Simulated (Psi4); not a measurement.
**SbH2Cl (SMILES [Cl][SbH2]): a chain of runs**

We compute a geometry optimisation (r2SCAN/def2-TZVP), then vibrational wavenumbers, then a single-point energy (MP2/def2-TZVPP) of SbH2Cl. 

The calculation is run with Psi4 1.11.

## 1. The system as given

The species is SbH2Cl (4 atoms), meant as a singlet with charge 0. SMILES: `[Cl][SbH2]`. The shape is that of a PBE0-D4/def2-TZVP optimisation. The run starts from this shape.

Bond lengths: Cl1–Sb2 2.356 Å, Sb2–H3 1.712 Å, Sb2–H4 1.713 Å. Angles: Cl1–Sb2–H3 94.4°, Cl1–Sb2–H4 94.4°, H3–Sb2–H4 90.3°.

## 2. A structure relaxation at r2SCAN/def2-TZVP (density fitting, core potential) (run 1)

Contents of job.in:

```
memory 1600 MB

molecule {
  0 1
  Cl    -3.37221627     0.54556393    -1.19336205
  Sb     0.94883149    -0.52024160    -1.09150581
  H      0.71752901    -2.23686881     1.64198303
  H      1.81092455     2.09759600     0.60452339
  units au
}

set basis def2-TZVP
set geom_maxiter 60

result = optimize('r2scan')
print_variables()
```

On the command line:

```console
$ psi4 -i job.in -o job.out -n 1
```

job.out:

```text
[...]
    !!!  WARNING: ECP capability is in beta. Please check occupations closely.  !!!
[...]
  Running in c1 symmetry.
[...]
  Nuclear repulsion =  108.227119670367117
[...]
  Multiplicity = 1
[...]
  Nalpha       = 21
  Nbeta        = 21
[...]
    Number of basis functions: 99
[...]
   @DF-RKS iter   1:  -701.38611494259953   -1.21931e+00   9.12843e-03 DIIS/ADIIS
[...]
    !!!  WARNING: ECP capability is in beta. Please check occupations closely.  !!!
[...]
   @DF-RKS iter   7:  -701.75073808728337    9.09495e-13   5.77674e-09 DIIS
[...]
    Orbital Energies [Eh]
    ---------------------
    Doubly Occupied:
       1A   -101.172278     2A     -9.348302     3A     -7.090680
       4A     -7.084075     5A     -7.083727     6A     -5.684575
       7A     -3.914307     8A     -3.908896     9A     -3.904637
      10A     -1.275907    11A     -1.273368    12A     -1.269762
      13A     -1.267506    14A     -1.264645    15A     -0.765980
      16A     -0.552472    17A     -0.354577    18A     -0.345078
      19A     -0.307841    20A     -0.281238    21A     -0.252862
[...]
  @DF-RKS Final Energy:  -701.75073808728337
   => Energetics <=
    Nuclear Repulsion Energy =            107.8195661910820746
    One-Electron Energy =               -1271.7697868244576966
    Two-Electron Energy =                 510.6484246982815307
    DFT Exchange-Correlation Energy =     -48.4489421521892112
    Empirical Dispersion Energy =           0.0000000000000000
    VV10 Nonlocal Energy =                  0.0000000000000000
    Total Energy =                       -701.7507380872833664
[...]
 Multipole Moments:
 ------------------------------------------------------------------------------------
     Multipole            Electronic (a.u.)      Nuclear  (a.u.)        Total (a.u.)
 ------------------------------------------------------------------------------------
 L = 1.  Multiply by 2.5417464519 to convert [e a0] to [Debye]
 Dipole X            :         33.8620500          -32.9377937            0.9242563
 Dipole Y            :         -9.1501519            8.9087693           -0.2413825
 Dipole Z            :         -2.5375155            2.5032293           -0.0342862
 Magnitude           :                                                    0.9558717
[...]
  -Total Gradient:
     Atom            X                  Y                   Z
    ------   -----------------  -----------------  -----------------
       1        0.000079245033    -0.000039085172    -0.000081831515
       2        0.000089722560     0.000026744190     0.000211814414
       3        0.000146201486     0.000017928598     0.000011829992
       4        0.000122197497    -0.000073720244     0.000034595607
[...]
    Final optimized geometry and variables:
    Molecular point group: c1
    Full point group: C1
    Geometry (in Bohr), charge = 0, multiplicity = 1:
    CL          -3.382271504138     0.828048722328    -0.105431310910
    SB           0.956994183388    -0.243005345643    -0.006573243001
    H            0.730562238045    -1.947566230876     2.739925704254
    H            1.819393402125     2.368630231533     1.706820478822
  Variable Map:
  ----------------------------------------------------------------------------
  "CURRENT ENERGY"              =>    -701.750738087283
  "CURRENT REFERENCE ENERGY"    =>    -701.750738087283
  "DD SOLVATION ENERGY"         =>       0.000000000000
  "DFT FUNCTIONAL TOTAL ENERGY" =>    -701.750738087283
[...]
```

On the terminal:

```text
Optimizer: Optimization complete!
```

Run time: 17 s. Hardware: 1 thread of AMD EPYC 9B45 (Zen 5), shared host; peak memory 0.8 GiB.

The path in brief:

| step | energy from the first frame kept (eV) | largest force (eV/Å) |
| --- | --- | --- |
| 0 | 0.0000 | 0.1449 |
| 1 | -0.0005 | 0.0185 |
| 2 | -0.0006 | 0.0119 |

After the run. Bond lengths: Cl1–Sb2 2.366 Å, Sb2–H3 1.715 Å, Sb2–H4 1.715 Å. Angles: Cl1–Sb2–H3 94.4°, Cl1–Sb2–H4 94.4°, H3–Sb2–H4 89.7°.

## 3. The harmonic vibrations at r2SCAN/def2-TZVP (density fitting, core potential) (run 2)

Contents of calc.inp:

```
memory 1.6 GB

molecule {
  Cl    -1.792023     0.290842    -0.630367
  Sb     0.504218    -0.275935    -0.578054
  H      0.384395    -1.177950     0.875331
  H      0.960580     1.106083     0.328635
  symmetry c1
}

set reference rks
set t 600.0
set rotational_symmetry_number 1

e_tot, wfn = freq("r2scan/def2-TZVP", return_wfn=True)
```

On the command line:

```console
$ psi4 calc.inp calc.out -n 1
```

calc.out:

```text
[...]
    !!!  WARNING: ECP capability is in beta. Please check occupations closely.  !!!
[...]
  Running in c1 symmetry.
[...]
  Nuclear repulsion =  107.819550351867491
[...]
  Multiplicity = 1
[...]
  Nalpha       = 21
  Nbeta        = 21
[...]
    Number of basis functions: 99
[...]
   @DF-RKS iter   1:  -701.38576854168105   -1.21096e+00   9.12428e-03 DIIS/ADIIS
[...]
   @DF-RKS iter  11:  -701.75073672387578   -6.76437e-11   8.40629e-09 DIIS
[...]
    Orbital Energies [Eh]
    ---------------------
    Doubly Occupied:
       1A   -101.172283     2A     -9.348307     3A     -7.090685
       4A     -7.084079     5A     -7.083732     6A     -5.684588
       7A     -3.914319     8A     -3.908909     9A     -3.904651
      10A     -1.275917    11A     -1.273378    12A     -1.269774
      13A     -1.267515    14A     -1.264657    15A     -0.765983
      16A     -0.552441    17A     -0.354567    18A     -0.345073
      19A     -0.307842    20A     -0.281240    21A     -0.252855
[...]
  @DF-RKS Final Energy:  -701.75073672387578
   => Energetics <=
    Nuclear Repulsion Energy =            107.8166874516123244
    One-Electron Energy =               -1271.7639439273393691
    Two-Electron Energy =                 510.6453411583074171
    DFT Exchange-Correlation Energy =     -48.4488214064562044
    Empirical Dispersion Energy =           0.0000000000000000
    VV10 Nonlocal Energy =                  0.0000000000000000
    Total Energy =                       -701.7507367238757752
[...]
 Multipole Moments:
 ------------------------------------------------------------------------------------
     Multipole            Electronic (a.u.)      Nuclear  (a.u.)        Total (a.u.)
 ------------------------------------------------------------------------------------
 L = 1.  Multiply by 2.5417464519 to convert [e a0] to [Debye]
 Dipole X            :         33.8623049          -32.9378013            0.9245035
 Dipole Y            :         -9.1489144            8.9087631           -0.2401513
 Dipole Z            :         -2.5379981            2.5032363           -0.0347618
 Magnitude           :                                                    0.9558179
[...]
  -Total Gradient:
     Atom            X                  Y                   Z
    ------   -----------------  -----------------  -----------------
       1        0.000075268219    -0.000044497164    -0.000080099625
       2        0.000196940573     0.000470948485     0.000012412286
       3        0.000100385514    -0.000214953416     0.000365200122
       4        0.000057665036    -0.000278203368    -0.000120370133
[...]
  ==> Harmonic Vibrational Analysis <==
[...]
  Freq [cm^-1]                 358.6268            614.1437            635.0329
[...]
  IR activ [km/mol]            43.5320              0.7504             29.9827
[...]
  Freq [cm^-1]                 840.2133           1933.0311           1939.6490
[...]
  IR activ [km/mol]            29.1355             150.4204            157.2344
[...]
  Total E_0, Enthalpy at 0 [K]                                                         -701.73633848 [Eh]
[...]
  Total H, Enthalpy at  600.00 [K]                                                     -701.72513916 [Eh]
[...]
  Total G, Gibbs energy at  600.00 [K]                                                 -701.79800351 [Eh]
[...]
```

Standard output:

```text
Warning: used thermodynamics relations inappropriate for low-frequency modes: ['358.6268' '614.1437']
```

It took 2 min on 1 thread of AMD EPYC 9B45 (Zen 5), shared host; peak memory 0.79 GiB.

## 4. A single-point energy at MP2/def2-TZVPP (density fitting, core potential, density fitting for correlation) (run 3)

Contents of job.inp:

```
memory 1.6 GB

molecule {
  Cl
  Sb 1 2.365734
  H 2 1.714735 1 94.4129
  H 2 1.714738 3 89.67878 1 94.40016
  units angstrom
}

set {
  basis           def2-TZVPP
  num_frozen_docc 9
}

e_tot, wfn = energy('mp2', return_wfn=True)
```

On the command line:

```console
$ psi4 -i job.inp -o job.out -n 1
```

job.out:

```text
[...]
    !!!  WARNING: ECP capability is in beta. Please check occupations closely.  !!!
[...]
  Running in c1 symmetry.
[...]
  Nuclear repulsion =  107.819534177395312
[...]
  Multiplicity = 1
[...]
  Nalpha       = 21
  Nbeta        = 21
[...]
    Number of basis functions: 120
[...]
   @DF-RHF iter   1:  -699.87135227553938   -2.05415e+00   3.95832e-03 ADIIS/DIIS
[...]
   @DF-RHF iter  12:  -699.95817606829621   -1.27329e-11   4.15077e-09 DIIS
[...]
    Orbital Energies [Eh]
    ---------------------
    Doubly Occupied:
       1A   -104.812450     2A    -10.540862     3A     -8.007454
       4A     -8.006376     5A     -8.006325     6A     -6.559796
       7A     -4.632380     8A     -4.628282     9A     -4.623783
      10A     -1.664917    11A     -1.661737    12A     -1.656449
      13A     -1.654683    14A     -1.650273    15A     -1.066754
      16A     -0.747615    17A     -0.500637    18A     -0.500303
      19A     -0.463791    20A     -0.435272    21A     -0.373345
[...]
  @DF-RHF Final Energy:  -699.95817606829621
   => Energetics <=
    Nuclear Repulsion Energy =            107.8195341773953118
    One-Electron Energy =               -1271.1684571965715804
    Two-Electron Energy =                 463.3907469508801000
    Total Energy =                       -699.9581760682960976
[...]
 Multipole Moments:
 ------------------------------------------------------------------------------------
     Multipole            Electronic (a.u.)      Nuclear  (a.u.)        Total (a.u.)
 ------------------------------------------------------------------------------------
 L = 1.  Multiply by 2.5417464519 to convert [e a0] to [Debye]
 Dipole X            :          2.3977623           -2.3646351            0.0331271
 Dipole Y            :          2.3969947           -2.3638842            0.0331105
 Dipole Z            :         35.1178200          -34.0492575            1.0685625
 Magnitude           :                                                    1.0695885
[...]
```

It took 1.9 s on 1 thread of AMD EPYC 9B45 (Zen 5), shared host; peak memory 0.25 GiB.

## 5. What came out

| quantity | value |
| --- | --- |
| run 1, r2SCAN/def2-TZVP: total energy at the end | -701.75074 Eh |
| run 1, r2SCAN/def2-TZVP: dipole moment | 2.43 D |
| run 1, r2SCAN/def2-TZVP: HOMO energy | -6.88 eV |
| run 1, r2SCAN/def2-TZVP: LUMO energy | -2.32 eV |
| run 1, r2SCAN/def2-TZVP: HOMO–LUMO gap | 4.56 eV |
| run 2, r2SCAN/def2-TZVP: lowest harmonic wavenumber | 359 cm⁻¹ |
| run 2, r2SCAN/def2-TZVP: highest harmonic wavenumber | 1940 cm⁻¹ |
| run 2, r2SCAN/def2-TZVP: zero-point energy | 37.8 kJ/mol |
| run 2, r2SCAN/def2-TZVP: ideal-gas entropy at 600 K (symmetry number 1 as used) | 76.2 cal/(mol K) |
| run 3, MP2/def2-TZVPP: total energy | -700.50050 Eh |
| run 3, MP2/def2-TZVPP: HOMO energy (Hartree–Fock orbitals) | -10.16 eV |
| run 3, MP2/def2-TZVPP: LUMO energy (Hartree–Fock orbitals) | 1.28 eV |
| run 3, MP2/def2-TZVPP: HOMO–LUMO gap (Hartree–Fock orbitals) | 11.44 eV |
| run 3, MP2/def2-TZVPP: correlation energy (9 core orbitals frozen) | -542.3 mEh |

In words: The optimisation (run 1, r2SCAN/def2-TZVP) took 3 steps and changed the energy by -0.001 eV. All 6 modes (run 2, r2SCAN/def2-TZVP) are real, so the shape is a minimum at this level.
